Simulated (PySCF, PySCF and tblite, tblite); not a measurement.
# C₅H₁₀OS: conformers and averaged spectra, part 2 of 2

PySCF and tblite. Atoms count from 0. Earlier steps stand in the parts before.

### Step 7. Boltzmann average: properties at PBE0/pcSseg-1

Job settings and geometry (Å):

```
{"job": {"study": "conf", "smiles": "C[C@@H]1CCC[S@@]1=O", "search": {"seed": 5290, "n_embed": 60, "ff_keep": 14, "window": 2.5, "nmax": 3, "temps": [100, 220, 298.15, 350, 600], "t_ref": 298.15, "order": 0.001, "w0": 100.0}, "level": {"nmr": {"xc": "PBE0", "basis": "pcSseg-1"}, "uv": {"xc": "PBE0", "basis": "def2-SVPD", "nstates": 6, "ntriplets": 0}}, "kind": "conf"}, "charge": 0, "multiplicity": 1}
C      2.146383     0.168042     0.340550
C      0.816765    -0.438425    -0.048654
C     -0.024335     0.417604    -0.979387
C     -1.436152    -0.151592    -0.915655
C     -1.785093    -0.242433     0.558379
S     -0.227997    -0.664696     1.494318
O      0.038187     0.494302     2.349618
H      1.970516     1.022376     0.993067
H      2.693321     0.501967    -0.539201
H      2.756445    -0.552128     0.881074
H      0.933943    -1.445797    -0.454075
H     -0.022815     1.448200    -0.617478
H      0.371187     0.408228    -1.996537
H     -2.149309     0.476781    -1.451031
H     -1.451177    -1.145721    -1.368433
H     -2.102736     0.715056     0.966814
H     -2.534131    -0.999733     0.776720
```

The log of the run:

```text
conformer  sym    E(xTB)   E(DFT)   G(298.15 K)  weight  dipole/D
    1     C1      0.000    0.000    0.000   0.7304    3.947
    2     C1      0.838    0.669    0.591   0.2696    3.843

mean shielding (ppm) by class
class atoms           100 K      220 K   298.15 K      350 K      600 K
  0 C  0            175.289     174.86    174.673    174.586    174.366
  1 C  1            123.694    124.182    124.395    124.494    124.745
  2 C  2            148.931    148.689    148.583    148.534    148.409
  3 C  3            156.342    156.801    157.002    157.095    157.331
  4 C  4            120.766    121.447    121.743    121.881    122.231
  5 S  5            150.433    149.876    149.633    149.521    149.234
  6 O  6            283.654    284.564     284.96    285.145    285.613
  7 H  7,8,9         30.327      30.35      30.36     30.364     30.376
  8 H  10            29.668     29.511     29.443     29.411      29.33
  9 H  11            29.755     29.781     29.793     29.798     29.812
 10 H  12            29.708     29.769     29.795     29.807     29.839
 11 H  13            29.426     29.385     29.368     29.359     29.338
 12 H  14             30.28     30.185     30.144     30.125     30.077
 13 H  15            29.507     29.418     29.379     29.361     29.315
 14 H  16            28.086     28.367      28.49     28.547     28.691
```

Wall time 3.1 min (1 thread of Arm Neoverse N1, shared host). This counts the runs that the step sums up.

The search (ETKDG and KDG, MMFF94s, GFN2-xTB) embedded 60 structures, kept 2 distinct ones after the force field and 2 after xTB; 2 were carried on (window 2.5 kcal/mol at the search's own energies). Energies: PBE0/pcSseg-1 with D3(BJ).

The conformers at 298 K:

```
no.  group  mirror pair  ΔE xTB  ΔE DFT    ΔG  weight (%)  μ (D)     A, B, C (GHz)
  1     C1           no    0.00    0.00  0.00        73.0   3.95  2.82, 2.50, 1.56
  2     C1           no    0.84    0.67  0.59        27.0   3.84  2.75, 2.59, 1.68
```

Energies in kcal/mol. ΔG holds xTB vibrations and rotation, symmetry numbers and mirror pairs.

Weights (%) by temperature:

```csv
no.,100 K,220 K,298 K,350 K,600 K
1,96.4,80.1,73.0,69.7,61.4
2,3.6,19.9,27.0,30.3,38.6
```

Other ways of weighting, at the same temperature:

```
                      scheme    1   2  mean μ (D)
             DFT free energy   73  27        3.92
DFT energy, symmetry counted   76  24        3.92
            DFT energy alone   76  24        3.92
xTB energy, symmetry counted   80  20        3.93
             xTB free energy   78  22        3.92
       lowest conformer only  100   0        3.95
               equal weights   50  50        3.90
```

Shifts against references run at the same level ($^{13}$C TMS 186.9, $^{1}$H TMS 31.72, $^{17}$O H2O 336.1, $^{33}$S CS2 504 ppm of shielding), by class of atoms, at 298 K:

```csv
atoms,environment,no. 1,no. 2,average
C4,sp3 CH2 bonded to S,66.3,62.1,65.2
C1,sp3 CH bonded to S,63.3,60.3,62.5
C2,sp3 CH2 in a ring,37.9,39.4,38.3
C3,sp3 CH2 in a ring,30.7,27.9,29.9
C0,methyl carbon,11.5,14.2,12.3
H16,hydrogen on an sp3 CH2 bonded to S,3.69,1.97,3.23
H13,hydrogen on an sp3 CH2 in a ring,2.28,2.53,2.35
H15,hydrogen on an sp3 CH2 bonded to S,2.19,2.74,2.34
H10,hydrogen on an sp3 CH bonded to S,2.01,2.98,2.27
H11,hydrogen on an sp3 CH2 in a ring,1.97,1.81,1.92
H12,hydrogen on an sp3 CH2 in a ring,2.02,1.65,1.92
H14,hydrogen on an sp3 CH2 in a ring,1.42,2.00,1.57
"H7, H8, H9",hydrogen on a methyl carbon,1.39,1.26,1.36
S5,sulfoxide sulfur,353,357,354
O6,S=O oxygen,52.6,47.0,51.1
```

Effective distances for nuclear Overhauser effects, ⟨r⁻⁶⟩^(−1/6) over all pairs of two classes (Å): H11···H12 1.77; H13···H14 1.77; H15···H16 1.78; H10···H12 2.43; H14···H16 2.43; H13···H15 2.44; H12···H14 2.47; H11···H13 2.48.

Lowest and brightest singlet by conformer (PBE0/def2-SVPD): no. 1 5.57 and 5.96 eV; no. 2 5.60 and 5.96 eV.

### Step 8. Shieldings, conformer 1: B97-2/cc-pVDZ

Job settings and geometry (Å):

```
{"job": {"xc": "B97-2", "basis": "cc-pVDZ", "kind": "nmr", "pop": false}, "charge": 0, "multiplicity": 1}
C      2.146383     0.168042     0.340550
C      0.816765    -0.438425    -0.048654
C     -0.024335     0.417604    -0.979387
C     -1.436152    -0.151592    -0.915655
C     -1.785093    -0.242433     0.558379
S     -0.227997    -0.664696     1.494318
O      0.038187     0.494302     2.349618
H      1.970516     1.022376     0.993067
H      2.693321     0.501967    -0.539201
H      2.756445    -0.552128     0.881074
H      0.933943    -1.445797    -0.454075
H     -0.022815     1.448200    -0.617478
H      0.371187     0.408228    -1.996537
H     -2.149309     0.476781    -1.451031
H     -1.451177    -1.145721    -1.368433
H     -2.102736     0.715056     0.966814
H     -2.534131    -0.999733     0.776720
```

The log of the run:

```text
coarse grid: 14344 points
cycle   1  E = -669.6834380567  dE =  1.134e+00  |g| = 9.041e-01  |ddm| = 7.479e+00
cycle   2  E = -668.6733174985  dE =  1.010e+00  |g| = 2.312e+00  |ddm| = 4.403e+00
cycle   3  E = -669.8376435496  dE = -1.164e+00  |g| = 2.678e-01  |ddm| = 3.388e+00
cycle   4  E = -669.8522285693  dE = -1.459e-02  |g| = 1.416e-01  |ddm| = 6.723e-01
cycle   5  E = -669.8572922216  dE = -5.064e-03  |g| = 2.458e-02  |ddm| = 2.476e-01
cycle   6  E = -669.8574457572  dE = -1.535e-04  |g| = 6.253e-03  |ddm| = 5.116e-02
cycle   7  E = -669.8574551138  dE = -9.357e-06  |g| = 1.641e-03  |ddm| = 1.192e-02
final grid: 132720 points
cycle   8  E = -669.8707814831  dE = -3.427e-05  |g| = 5.649e-03  |ddm| = 6.087e-02
cycle   9  E = -669.8707668697  dE =  1.461e-05  |g| = 9.827e-03  |ddm| = 2.280e-02
cycle  10  E = -669.8707889363  dE = -2.207e-05  |g| = 1.575e-03  |ddm| = 1.486e-02
cycle  11  E = -669.8707894743  dE = -5.380e-07  |g| = 1.682e-04  |ddm| = 2.389e-03
cycle  12  E = -669.8707894794  dE = -5.108e-09  |g| = 9.391e-05  |ddm| = 4.145e-04
cycle  13  E = -669.8707894817  dE = -2.228e-09  |g| = 1.923e-05  |ddm| = 1.823e-04
cycle  14  E = -669.8707894818  dE = -1.039e-10  |g| = 4.900e-06  |ddm| = 3.918e-05
converged SCF energy = -669.8707894818

GIAO shielding tensors (ppm)
atom      isotropic    diamagn.    paramagn.     s11        s22        s33       span
  0 C      185.740     245.013     -59.273    175.967    180.647    200.606     24.639
  1 C      134.668     250.866    -116.198    105.940    138.005    160.060     54.120
  2 C      160.716     247.429     -86.713    130.998    166.975    184.175     53.177
  3 C      167.350     246.684     -79.335    143.051    172.178    186.820     43.769
  4 C      134.897     251.195    -116.298     89.242    133.174    182.274     93.032
  5 S      238.714    1055.214    -816.500    128.789    223.123    364.230    235.441
  6 O      287.280     397.484    -110.204     52.424    297.271    512.144    459.721
  7 H       30.055      30.868      -0.812     25.703     29.939     34.525      8.822
  8 H       30.793      29.530       1.263     26.005     29.305     37.069     11.064
  9 H       30.883      28.892       1.991     25.986     27.775     38.888     12.902
 10 H       29.902      33.591      -3.689     26.604     28.512     34.589      7.985
 11 H       29.834      33.365      -3.532     26.357     28.856     34.288      7.931
 12 H       29.836      31.419      -1.583     24.833     28.571     36.104     11.271
 13 H       29.585      29.371       0.215     24.739     26.959     37.058     12.319
 14 H       30.474      31.275      -0.801     26.131     28.197     37.094     10.963
 15 H       29.896      31.504      -1.608     26.475     28.231     34.983      8.509
 16 H       28.276      29.976      -1.701     25.089     27.279     32.459      7.370
```

Run time: 28 s. Hardware: 1 thread of Arm Neoverse N1, shared host; peak memory 0.77 GiB.

In short: HOMO -5.87 eV, LUMO 1.18 eV; dipole 3.71 D.

### Step 9. Single-point energy, conformer 1: OPBE/6-311G**

Changed since step 8:

```diff
@@ -1,2 +1,2 @@
-{"job": {"xc": "B97-2", "basis": "cc-pVDZ", "kind": "nmr", "pop": false}, "charge": 0, "multiplicity": 1}
+{"job": {"xc": "OPBE", "basis": "6-311G**", "kind": "sp"}, "charge": 0, "multiplicity": 1}
 C      2.146383     0.168042     0.340550
```

The log of the run:

```text
coarse grid: 14344 points
cycle   1  E = -669.6535078897  dE =  9.017e-01  |g| = 1.014e+00  |ddm| = 3.351e+00
cycle   2  E = -667.2452379915  dE =  2.408e+00  |g| = 3.190e+00  |ddm| = 6.503e+00
cycle   3  E = -669.7758164570  dE = -2.531e+00  |g| = 5.831e-01  |ddm| = 6.173e+00
cycle   4  E = -669.8501572533  dE = -7.434e-02  |g| = 2.768e-01  |ddm| = 8.818e-01
cycle   5  E = -669.8676406966  dE = -1.748e-02  |g| = 7.100e-02  |ddm| = 2.988e-01
cycle   6  E = -669.8687584808  dE = -1.118e-03  |g| = 2.477e-02  |ddm| = 8.582e-02
cycle   7  E = -669.8688913756  dE = -1.329e-04  |g| = 8.782e-03  |ddm| = 2.527e-02
cycle   8  E = -669.8689075301  dE = -1.615e-05  |g| = 3.161e-03  |ddm| = 1.083e-02
cycle   9  E = -669.8689097614  dE = -2.231e-06  |g| = 9.177e-04  |ddm| = 3.831e-03
final grid: 132720 points
cycle  10  E = -669.8664803077  dE = -1.715e-04  |g| = 2.351e-02  |ddm| = 7.771e-02
cycle  11  E = -669.8657864406  dE =  6.939e-04  |g| = 5.991e-02  |ddm| = 9.600e-02
cycle  12  E = -669.8665853882  dE = -7.989e-04  |g| = 9.360e-03  |ddm| = 7.674e-02
cycle  13  E = -669.8666032412  dE = -1.785e-05  |g| = 1.358e-03  |ddm| = 9.214e-03
cycle  14  E = -669.8666037282  dE = -4.869e-07  |g| = 4.707e-04  |ddm| = 2.053e-03
cycle  15  E = -669.8666037781  dE = -4.993e-08  |g| = 1.211e-04  |ddm| = 5.690e-04
cycle  16  E = -669.8666037820  dE = -3.948e-09  |g| = 2.012e-05  |ddm| = 1.619e-04
cycle  17  E = -669.8666037821  dE = -8.322e-11  |g| = 7.471e-06  |ddm| = 2.561e-05
converged SCF energy = -669.8666037821
```

Run time: 45 s. Hardware: 1 thread of Arm Neoverse N1, shared host; peak memory 0.61 GiB.

In short: HOMO -4.95 eV, LUMO 0.09 eV; dipole 3.76 D.

### Step 10. Shieldings, conformer 2: B97-2/cc-pVDZ

Job settings and geometry (Å):

```
{"job": {"xc": "B97-2", "basis": "cc-pVDZ", "kind": "nmr", "pop": false}, "charge": 0, "multiplicity": 1}
C      2.006518    -0.044503     0.027948
C      0.722472     0.205364    -0.735696
C     -0.228595     1.180389    -0.045312
C     -1.205221     0.357692     0.788006
C     -1.708611    -0.726251    -0.139738
S     -0.182836    -1.441595    -0.910623
O      0.385177    -2.342402     0.093284
H      1.784389    -0.488694     0.995638
H      2.552518     0.884770     0.179719
H      2.642012    -0.738958    -0.516561
H      0.941171     0.517780    -1.758129
H      0.325309     1.884746     0.576663
H     -0.786059     1.752378    -0.790783
H     -0.684171    -0.103960     1.628952
H     -2.018423     0.970890     1.179502
H     -2.235550    -1.531313     0.365217
H     -2.317096    -0.324302    -0.947997
```

The log of the run:

```text
coarse grid: 14344 points
cycle   1  E = -669.6805969342  dE =  1.138e+00  |g| = 9.057e-01  |ddm| = 7.471e+00
cycle   2  E = -668.6799270042  dE =  1.001e+00  |g| = 2.306e+00  |ddm| = 4.415e+00
cycle   3  E = -669.8357419198  dE = -1.156e+00  |g| = 2.658e-01  |ddm| = 3.397e+00
cycle   4  E = -669.8497737452  dE = -1.403e-02  |g| = 1.442e-01  |ddm| = 6.699e-01
cycle   5  E = -669.8550259780  dE = -5.252e-03  |g| = 2.350e-02  |ddm| = 2.488e-01
cycle   6  E = -669.8551665132  dE = -1.405e-04  |g| = 6.084e-03  |ddm| = 4.938e-02
cycle   7  E = -669.8551752460  dE = -8.733e-06  |g| = 1.746e-03  |ddm| = 1.172e-02
final grid: 132720 points
cycle   8  E = -669.8692093139  dE = -3.472e-05  |g| = 6.049e-03  |ddm| = 5.937e-02
cycle   9  E = -669.8691917925  dE =  1.752e-05  |g| = 1.074e-02  |ddm| = 2.455e-02
cycle  10  E = -669.8692175908  dE = -2.580e-05  |g| = 1.610e-03  |ddm| = 1.606e-02
cycle  11  E = -669.8692181610  dE = -5.702e-07  |g| = 1.734e-04  |ddm| = 2.467e-03
cycle  12  E = -669.8692181670  dE = -6.022e-09  |g| = 8.821e-05  |ddm| = 4.178e-04
cycle  13  E = -669.8692181690  dE = -1.970e-09  |g| = 2.090e-05  |ddm| = 1.721e-04
cycle  14  E = -669.8692181691  dE = -1.153e-10  |g| = 4.353e-06  |ddm| = 4.008e-05
converged SCF energy = -669.8692181691

GIAO shielding tensors (ppm)
atom      isotropic    diamagn.    paramagn.     s11        s22        s33       span
  0 C      183.150     245.349     -62.199    168.464    186.392    194.594     26.131
  1 C      138.318     250.670    -112.352    104.367    137.253    173.336     68.969
  2 C      159.431     245.948     -86.517    130.960    172.202    175.130     44.170
  3 C      169.859     246.994     -77.135    139.861    179.128    190.589     50.728
  4 C      138.534     251.888    -113.354    110.801    132.609    172.194     61.394
  5 S      235.765    1054.876    -819.111    127.791    228.929    350.575    222.784
  6 O      292.935     398.247    -105.312     54.873    294.140    529.793    474.920
  7 H       30.138      31.774      -1.636     26.113     29.684     34.617      8.503
  8 H       30.930      29.746       1.184     26.551     28.880     37.360     10.809
  9 H       30.956      29.330       1.626     25.851     28.334     38.684     12.833
 10 H       28.941      32.369      -3.428     25.727     27.271     33.825      8.098
 11 H       30.013      31.679      -1.665     25.173     28.843     36.023     10.850
 12 H       30.254      31.577      -1.322     25.466     28.347     36.950     11.484
 13 H       29.273      32.524      -3.250     26.216     27.094     34.510      8.294
 14 H       29.860      29.681       0.179     24.634     27.474     37.472     12.839
 15 H       29.312      30.366      -1.054     25.764     27.181     34.990      9.226
 16 H       29.981      31.532      -1.551     26.020     28.024     35.899      9.879
```

It took 28 s on 1 thread of Arm Neoverse N1, shared host; peak memory 0.77 GiB.

Key values: HOMO -5.87 eV, LUMO 1.18 eV; dipole 3.61 D.

### Step 11. Single-point energy, conformer 2: OPBE/6-311G**

Changed since step 10:

```diff
@@ -1,2 +1,2 @@
-{"job": {"xc": "B97-2", "basis": "cc-pVDZ", "kind": "nmr", "pop": false}, "charge": 0, "multiplicity": 1}
+{"job": {"xc": "OPBE", "basis": "6-311G**", "kind": "sp"}, "charge": 0, "multiplicity": 1}
 C      2.006518    -0.044503     0.027948
```

The log of the run:

```text
coarse grid: 14344 points
cycle   1  E = -669.6498981456  dE =  9.058e-01  |g| = 1.017e+00  |ddm| = 3.349e+00
cycle   2  E = -667.2501075093  dE =  2.400e+00  |g| = 3.200e+00  |ddm| = 6.634e+00
cycle   3  E = -669.7752569525  dE = -2.525e+00  |g| = 5.781e-01  |ddm| = 6.313e+00
cycle   4  E = -669.8467726339  dE = -7.152e-02  |g| = 2.849e-01  |ddm| = 8.974e-01
cycle   5  E = -669.8654074030  dE = -1.863e-02  |g| = 6.706e-02  |ddm| = 3.094e-01
cycle   6  E = -669.8663976136  dE = -9.902e-04  |g| = 2.406e-02  |ddm| = 8.541e-02
cycle   7  E = -669.8665208741  dE = -1.233e-04  |g| = 9.049e-03  |ddm| = 2.468e-02
cycle   8  E = -669.8665383778  dE = -1.750e-05  |g| = 2.990e-03  |ddm| = 1.127e-02
cycle   9  E = -669.8665403803  dE = -2.003e-06  |g| = 8.888e-04  |ddm| = 3.572e-03
final grid: 132720 points
cycle  10  E = -669.8644120344  dE = -1.769e-04  |g| = 2.433e-02  |ddm| = 7.874e-02
cycle  11  E = -669.8636659503  dE =  7.461e-04  |g| = 6.214e-02  |ddm| = 1.013e-01
cycle  12  E = -669.8645259606  dE = -8.600e-04  |g| = 9.581e-03  |ddm| = 8.026e-02
cycle  13  E = -669.8645447364  dE = -1.878e-05  |g| = 1.351e-03  |ddm| = 9.389e-03
cycle  14  E = -669.8645452042  dE = -4.678e-07  |g| = 5.053e-04  |ddm| = 2.123e-03
cycle  15  E = -669.8645452612  dE = -5.699e-08  |g| = 1.324e-04  |ddm| = 6.149e-04
cycle  16  E = -669.8645452658  dE = -4.582e-09  |g| = 3.095e-05  |ddm| = 1.868e-04
cycle  17  E = -669.8645452659  dE = -1.291e-10  |g| = 2.011e-05  |ddm| = 4.969e-05
converged SCF energy = -669.8645452659
```

Run time: 45 s. Hardware: 1 thread of Arm Neoverse N1, shared host; peak memory 0.6 GiB.

In short: HOMO -4.95 eV, LUMO 0.08 eV; dipole 3.67 D.

### Step 12. Averages: properties at B97-2/cc-pVDZ

Changed since step 7:

```diff
@@ -1,2 +1,2 @@
-{"job": {"study": "conf", "smiles": "C[C@@H]1CCC[S@@]1=O", "search": {"seed": 5290, "n_embed": 60, "ff_keep": 14, "window": 2.5, "nmax": 3, "temps": [100, 220, 298.15, 350, 600], "t_ref": 298.15, "order": 0.001, "w0": 100.0}, "level": {"nmr": {"xc": "PBE0", "basis": "pcSseg-1"}, "uv": {"xc": "PBE0", "basis": "def2-SVPD", "nstates": 6, "ntriplets": 0}}, "kind": "conf"}, "charge": 0, "multiplicity": 1}
+{"job": {"study": "conf", "smiles": "C[C@@H]1CCC[S@@]1=O", "search": {"seed": 5290, "n_embed": 60, "ff_keep": 14, "window": 2.5, "nmax": 3, "temps": [100, 220, 298.15, 350, 600], "t_ref": 298.15, "order": 0.001, "w0": 100.0}, "level": {"nmr": {"xc": "B97-2", "basis": "cc-pVDZ"}, "sp": {"xc": "OPBE", "basis": "6-311G**"}, "change": "B97-2/cc-pVDZ; energies OPBE/6-311G**", "top": 4}, "kind": "conf"}, "charge": 0, "multiplicity": 1}
 C      2.146383     0.168042     0.340550
```

The log of the run:

```text
conformer  sym    E(xTB)   E(DFT)   G(298.15 K)  weight  dipole/D
    1     C1      0.000    0.000    0.000   0.6887    3.760
    2     C1      0.838    0.549    0.471   0.3113    3.669

mean shielding (ppm) by class
class atoms           100 K      220 K   298.15 K      350 K      600 K
  0 C  0            185.575    185.103    184.934    184.859    184.677
  1 C  1            134.901    135.566    135.805     135.91    136.166
  2 C  2            160.634      160.4    160.316    160.279    160.189
  3 C  3             167.51    167.967    168.131    168.203    168.379
  4 C  4            135.129    135.792    136.029    136.134     136.39
  5 S  5            238.526    237.989    237.796    237.711    237.504
  6 O  6             287.64    288.671     289.04    289.204    289.601
  7 H  7,8,9         30.583     30.601     30.608      30.61     30.617
  8 H  10            29.841     29.666     29.603     29.575     29.508
  9 H  11            29.845     29.878      29.89     29.895     29.907
 10 H  12            29.863     29.939     29.966     29.978     30.008
 11 H  13            29.565     29.508     29.488     29.479     29.457
 12 H  14            30.435     30.323     30.283     30.265     30.222
 13 H  15            29.859     29.752     29.714     29.697     29.656
 14 H  16            28.384     28.695     28.807     28.856     28.976
```

Wall time 2.4 min (1 thread of Arm Neoverse N1, shared host). This counts the runs that the step sums up.

Against the first level, at 298 K (shieldings, ppm; largest changes first):

```
     atoms  PBE0/pcSseg-1  B97-2/cc-pVDZ  change
        S5            150            238     +88
        C4          121.7          136.0   +14.3
        C2          148.6          160.3   +11.7
        C1          124.4          135.8   +11.4
        C3          157.0          168.1   +11.1
        C0          174.7          184.9   +10.3
        O6          285.0          289.0    +4.1
       H15          29.38          29.71   +0.33
       H16          28.49          28.81   +0.32
H7, H8, H9          30.36          30.61   +0.25
```

Weights: from PBE0/pcSseg-1 energies 1: 73 %, 2: 27 %; from OPBE/6-311G** energies 1: 69 %, 2: 31 % (with a dispersion term where the level has one and the same thermal terms, so they don't follow from the SCF energies alone). Times: 3.1 min and 2.4 min.

### Step 13. What came out

This closing draws on all 2 parts.

```
                                quantity                                                value
                              conformers  2; the first in weight is no. 1 (C1), 73 % at 298 K
                 root-mean-square dipole                                               3.92 D
averaged $^{13}$C shifts (PBE0/pcSseg-1)                     65.2, 62.5, 38.3, 29.9, 12.3 ppm
 averaged $^{1}$H shifts (PBE0/pcSseg-1)   3.23, 2.35, 2.34, 2.27, 1.92, 1.92, 1.57, 1.36 ppm
```

At 298 K conformer 1 holds 73 % of the ensemble (96 % at 100 K, 61 % at 600 K). Among conformers over 5 %, H16 differs by 1.73 ppm, while the average moves by 0.61 ppm from 100 to 600 K. Between PBE0/pcSseg-1 and B97-2/cc-pVDZ, S5 changes most, by 88 ppm of raw shielding; the energies behind both averages, dispersion terms included where typed, rank the same conformer first.
